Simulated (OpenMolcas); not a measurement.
**A workflow on C**

Wanted: a series of 9 runs (ROHF/cc-pVTZ, CASSCF(4,4)/cc-pVTZ, CASPT2(4,4)/cc-pVTZ, CASPT2[IPEA 0](4,4)/cc-pVTZ, SC-NEVPT2(4,4)/cc-pVTZ, PC-NEVPT2(4,4)/cc-pVTZ, MC-PDFT[tPBE](4,4)/cc-pVTZ, MC-PDFT[ftPBE](4,4)/cc-pVTZ, and more) of C. 

Program for the calculation: OpenMolcas 26.06.

## Step 1: The energy at ROHF/cc-pVTZ (run 1)

step1.input reads:

```
>>> EXPORT MOLCAS_PRINT=2
&GATEWAY
BASLIB
$CurrDir
COORD
1
angstrom
C        0.000000       0.000000       0.000000
BASIS
cc-pVTZ
GROUP
NoSym
&SEWARD
&SCF
UHF
SPIN
3
PRORBITALS
1 1
&RASSCF
FILEORB
$Project.UnaOrb
SPIN
3
NACTEL
2 0 0
INACTIVE
2
RAS2
2
OUTORBITALS
Canonical
ORBLISTING
Nothing
```

The basis set cc-pVTZ is read from a file made from the Basis Set Exchange's data (not shown).

On the command line:

```
export MOLCAS_MEM=1860
pymolcas step1.input > step1.log
```

Log:

```text
--- Start Module: gateway ---
[...]
--- Stop Module: gateway /rc=_RC_ALL_IS_WELL_ ---
[...]
      Basis functions           30
[...]
--- Start Module: scf ---
[...]
       Convergence after  19 Iterations
[...]
::    Total SCF energy                                -37.6915691728
[...]
      Total spin, S                                     1.0030092566
[...]
--- Stop Module: scf /rc=_RC_ALL_IS_WELL_ ---
--- Start Module: rasscf ---
[...]
      Number of active orbitals                  2
[...]
      Spin quantum number                      1.0
[...]
      Active orbitals                            2
[...]
      Number of CSFs                             1
[...]
      Number of root(s) required                 1
[...]
      Convergence after  7 iterations
[...]
      printout of CI-coefficients larger than  0.05 for root  1
      energy=     -37.686708
      conf/sym  11     Coeff  Weight
             1  uu   1.00000 1.00000
      Natural orbitals and occupation numbers for root  1
      sym 1:   1.000000   1.000000
      ************************************************************************************************************************
      *                                                    Final results                                                     *
[...]
::    RASSCF root number  1 Total energy:    -37.68670805
[...]
      Total electronic charge=    6.000000
      Total            charge=   -0.000000
[...]
      Dipole Moment (debye):
      Origin of the operator (angstrom)=    0.0000    0.0000    0.0000
                   X= -2.1025E-13               Y=  2.6560E-13               Z=  1.1245E-13           Total=  3.5692E-13
      Quadrupole Moment (debye*angstrom):
[...]
--- Stop Module: rasscf /rc=_RC_ALL_IS_WELL_ ---
[...]
```

Run time: 1.6 s. Hardware: 1 thread of Intel Xeon 6975P-C (Granite Rapids), shared host; peak memory 0.37 GiB.

## Step 2: The C atom: a single-point energy at CASSCF(4,4)/cc-pVTZ (run 2)

step2.inp reads:

```
>>> EXPORT MOLCAS_PRINT=2

&GATEWAY
 BasLib
 $CurrDir
 Coord
 1
 angstrom
 C        0.000000       0.000000       0.000000
 Basis
 cc-pVTZ
 Group
 NoSym

&SEWARD

&RASSCF
 FileOrb
 $CurrDir/step1.RasOrb
 Spin
 3
 Nactel
 4 0 0
 Inactive
 1
 Ras2
 4
 OrbListing
 Nothing
 OrbAppear
 Compact
```

The basis set cc-pVTZ is read from a file made from the Basis Set Exchange's data (not shown).

On the command line:

```
export MOLCAS_MEM=1860
pymolcas step2.inp > step2.log
```

Log:

```text
--- Start Module: gateway ---
[...]
--- Stop Module: gateway /rc=_RC_ALL_IS_WELL_ ---
--- Start Module: seward ---
[...]
      Basis functions           30
--- Stop Module: seward /rc=_RC_ALL_IS_WELL_ ---
--- Start Module: rasscf ---
[...]
      Number of active orbitals                  4
[...]
      Spin quantum number                      1.0
[...]
      Active orbitals                            4
[...]
      Number of CSFs                            15
[...]
      Number of root(s) required                 1
[...]
      Convergence after  8 iterations
[...]
      printout of CI-coefficients larger than  0.05 for root  1
      energy=     -37.705845
      conf/sym  1111     Coeff  Weight
             1  2uu0  -0.98840 0.97694
            15  0uu2   0.15186 0.02306
      Natural orbitals and occupation numbers for root  1
      sym 1:   1.953877   1.000000   1.000000   0.046123
      ************************************************************************************************************************
      *                                                    Final results                                                     *
[...]
::    RASSCF root number  1 Total energy:    -37.70584532
[...]
      Total electronic charge=    6.000000
      Total            charge=   -0.000000
[...]
      Dipole Moment (debye):
      Origin of the operator (angstrom)=    0.0000    0.0000    0.0000
                   X=  2.1370E-14               Y=  1.8312E-13               Z= -2.3797E-15           Total=  1.8438E-13
      Quadrupole Moment (debye*angstrom):
[...]
--- Stop Module: rasscf /rc=_RC_ALL_IS_WELL_ ---
[...]
```

It took 1.2 s on 1 thread of Intel Xeon 6975P-C (Granite Rapids), shared host; peak memory 0.37 GiB.

Runs 3 to 8 aren't shown in full; the table further down has their settings and results.

## Step 3: The C atom: the energy at MRCI(4,4)/cc-pVTZ (run 9)

step9.inp reads:

```
* C MRCI
>>> EXPORT MOLCAS_PRINT=2

&GATEWAY
  BASLIB
  $CurrDir
  COORD
  1
  angstrom
  C        0.000000       0.000000       0.000000
  BASIS
  cc-pVTZ
  GROUP
  NoSym

&SEWARD

&RASSCF
  FILEORB
  $CurrDir/step2.RasOrb
  SPIN
  3
  NACTEL
  4 0 0
  INACTIVE
  1
  RAS2
  4
  ORBLISTING
  Nothing
  ORBAPPEAR
  Compact

&MOTRA
  LUMORB
  FROZEN
  1

&GUGA
  ELECTRONS
  4
  SPIN
  3
  INACTIVE
  0
  ACTIVE
  4
  CIALL
  1

&MRCI
  SDCI
```

The basis set cc-pVTZ is read from a file made from the Basis Set Exchange's data (not shown).

Run the same way, it converges to -37.78021 Eh (log not shown).

## Step 4: All runs side by side

```
run                        level   active rule  inactive  energy (Eh)  dipole moment (D) of the reference  wall time
  1                 ROHF/cc-pVTZ             –         –   -37.686708                                0.00      1.6 s
  2          CASSCF(4,4)/cc-pVTZ  full valence         1   -37.705845                                0.00      1.2 s
  3          CASPT2(4,4)/cc-pVTZ  full valence         1   -37.767438                                0.00      1.3 s
  4  CASPT2[IPEA 0](4,4)/cc-pVTZ  full valence         1   -37.773937                                0.00      1.2 s
  5       SC-NEVPT2(4,4)/cc-pVTZ  full valence         1   -37.765825                                0.00      1.2 s
  6       PC-NEVPT2(4,4)/cc-pVTZ  full valence         1   -37.765965                                0.00      1.2 s
  7   MC-PDFT[tPBE](4,4)/cc-pVTZ  full valence         1   -37.793015                                0.00      1.3 s
  8  MC-PDFT[ftPBE](4,4)/cc-pVTZ  full valence         1   -37.804437                                0.00      1.2 s
  9            MRCI(4,4)/cc-pVTZ  full valence         1   -37.780208                                0.00      1.4 s
```

## Step 5: Outcome

```
                                     quantity         value
                  C atom, run 9: total energy  -37.78021 Eh
C atom, run 9: dipole moment (CASSCF density)        0.00 D
```

In words: Below the ROHF energy at the same shape and in the same basis (cc-pVTZ): CASSCF(4,4) -19.1 mEh; CASPT2(4,4) -80.7 mEh; CASPT2[IPEA 0](4,4) -87.2 mEh; SC-NEVPT2(4,4) -79.1 mEh; PC-NEVPT2(4,4) -79.3 mEh; MRCI(4,4) -93.5 mEh. Active-space methods hold only the correlation inside their space unless a perturbation or CI step follows. All runs together took 12 s, the longest 1.6 s.
